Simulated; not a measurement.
# La2Sc: from a guess to a relaxed structure, part 2 of 2

Aim: relax a trial structure of La2Sc and see where it ends.

DFT PBE, scalar-relativistic, plane waves, PAW.

## 4. Relaxation on the finer mesh

The end of the coarse run is made exact in the group found at a tolerance of 0.06 Å and reduced to its primitive cell.

input.yaml reads:

```yaml
crystal:
  lattice:
    - [0.0, 4.6661015118, 4.6661015118]
    - [4.6661015118, 0.0, 4.6661015118]
    - [4.6661015118, 4.6661015118, 0.0]
  atoms:
    - { symbol: La, position: [0.125, 0.125, 0.125] }
    - { symbol: La, position: [0.625, 0.125, 0.125] }
    - { symbol: La, position: [0.125, 0.125, 0.625] }
    - { symbol: La, position: [0.125, 0.625, 0.125] }
    - { symbol: Sc, position: [0.5, 0.5, 0.5] }
    - { symbol: Sc, position: [0.75, 0.75, 0.75] }
basis:
  ecutwfc: 420
kpoints:
  mp_grid: { grid: [8, 8, 8] }
hamiltonian:
  xc: pbe
scf:
  occupations: { method: gaussian, width: 0.1 }
output:
  forces: true
  stress: true
  eigenvalues: true
relax:
  adjacent_minimum: "off"
  f_tol: 0.01
  max_steps: 80
  cell: { stress_tol: 0.05 }
```

Run with:

```console
$ dft run input.yaml --threads 1 --pin off --max-ram 2048MiB --backend cpu --events-out ev --progress --plain --runs-dir out
```

The program printed, cut to the lines that bear on the results:

```text
Warning: RAYON_NUM_THREADS=1 ignored (pool sized by the plan → 1); use --threads N
[...]
Pseudopotentials: kind: paw
Pseudopotential: La, paw, valence charge 11, recommended cutoff 420 eV (normal), La.paw
Pseudopotential: Sc, paw, valence charge 11, recommended cutoff 420 eV (normal), Sc.paw
Functional definition: PBE
[...]
Crystal: 6 atoms, lattice volume = 203.185 Å³
Basis set: ecut = 420 eV, 3943 PW (Γ), exchange–correlation on 90×90×90 points (8 copies of the dense FFT grid, shifted against one another)
Bands: 40, of which v1, the nominal top of the filled ones, is band 33 counted from 1 (32 counted from 0)
Symmetry: 48 space group operations
Space group: Fd-3m (ITA 227), of the structure as read, at distance tolerance 5.9e-5 Å
k-points: 29 of 512
[...]
SCF iter   1: F=—  HF=-29269.825333 eV  |F-HF|=—  |Δ(HF+E_count)|=         —  Δρ=4.74e-3  dr2=1.69e-1  ethr=1.77e-3  ⟨swp⟩=6.3  Hψ=5632  notcnv=0
[...]
        0.017963      -0.000000      -0.000000
       -0.000000       0.017963      -0.000000
       -0.000000      -0.000000       0.017963
  P = ⅓ Tr σ = 0.0180 GPa (0.180 kbar)
--- Band table (eV; the first three rows and the last of 29) ---
[...]
--- Relaxed structure (2 steps of the walk, 2 accepted, 1 SCFs on fresh bases) ---
  F+E_penalty+E_count = -29269.80691912 eV   max|allowed force component| = 6.698e-18 eV/Å   (the final SCF, on the basis selected at the relaxed cell)
  cell:  # Å, volume = 203.7237 Å³
    - [-1.5126885722658783e-35, 4.670218688864112, 4.670218688864112]
    - [4.670218688864112, 1.9107645123358462e-35, 4.670218688864112]
    - [4.670218688864112, 4.670218688864112, 2.945761956517763e-35]
  atoms:
    - { symbol: La, position: [0.125, 0.125, 0.125] }
    - { symbol: La, position: [0.6250000000000001, 0.125, 0.12499999999999994] }
    - { symbol: La, position: [0.125, 0.125, 0.6250000000000001] }
    - { symbol: La, position: [0.125, 0.6250000000000001, 0.12499999999999994] }
    - { symbol: Sc, position: [0.5, 0.5, 0.5] }
    - { symbol: Sc, position: [0.75, 0.75, 0.75] }
```

Run time: 58 s. Hardware: 1 thread of Arm Neoverse V1, shared host; peak memory 0.56 GiB.

The steps of the relaxation:

| step | E - E(step 1) (eV/cell) | largest force component (eV/Å) | pressure (GPa) | volume (Å³) |
| --- | --- | --- | --- | --- |
| 1 | 0.0000 | 0.0000 | 0.10 | 203.19 |
| 2 | -0.0002 | 0.0000 | 0.02 | 203.72 |
| 3 | -0.0002 | 0.0000 | 0.02 | 203.72 |

Step 1 is the start. Step 3 repeats the geometry before it on a plane-wave basis chosen anew for that cell, so its energy need not be comparable with the rows above.

Lengths and angles in the start's conventional setting:

|  | before | after | change |
| --- | --- | --- | --- |
| a (Å) | 9.332 | 9.340 | +0.1 % |
| b (Å) | 9.332 | 9.340 | +0.1 % |
| c (Å) | 9.332 | 9.340 | +0.1 % |
| volume (Å³/atom) | 33.86 | 33.95 | +0.3 % |
| shortest distance (Å) | 3.299 | 3.302 | +0.1 % |
| space group (0.01 Å) | Fd-3m | Fd-3m | same |

The run keeps the 48 symmetry operations of the start, so it could not have lowered the symmetry.

## 5. What came out

This closing draws on all 2 parts. Changes of volume or cell count from the first structure of part 1.

```
                              quantity                                                                      value
symmetry at the end (tolerance 0.05 Å)                                                space group Fd-3m (No. 227)
                     conventional cell  a = 9.340 Å, b = 9.340 Å, c = 9.340 Å, α = 90.00°, β = 90.00°, γ = 90.00°
                                volume                                                              33.95 Å³/atom
              energy over the elements                                                              +0.37 eV/atom
                       gap on the mesh                                                               none (metal)
```

The space group Fd-3m (No. 227) is kept, and the volume per atom grows by 33.0 % from the first guess. With a positive formation energy it can't be a ground state. No finished test with a distortion of lower symmetry is shown, so the end may be a saddle point. The runs treat La without spin-orbit coupling.
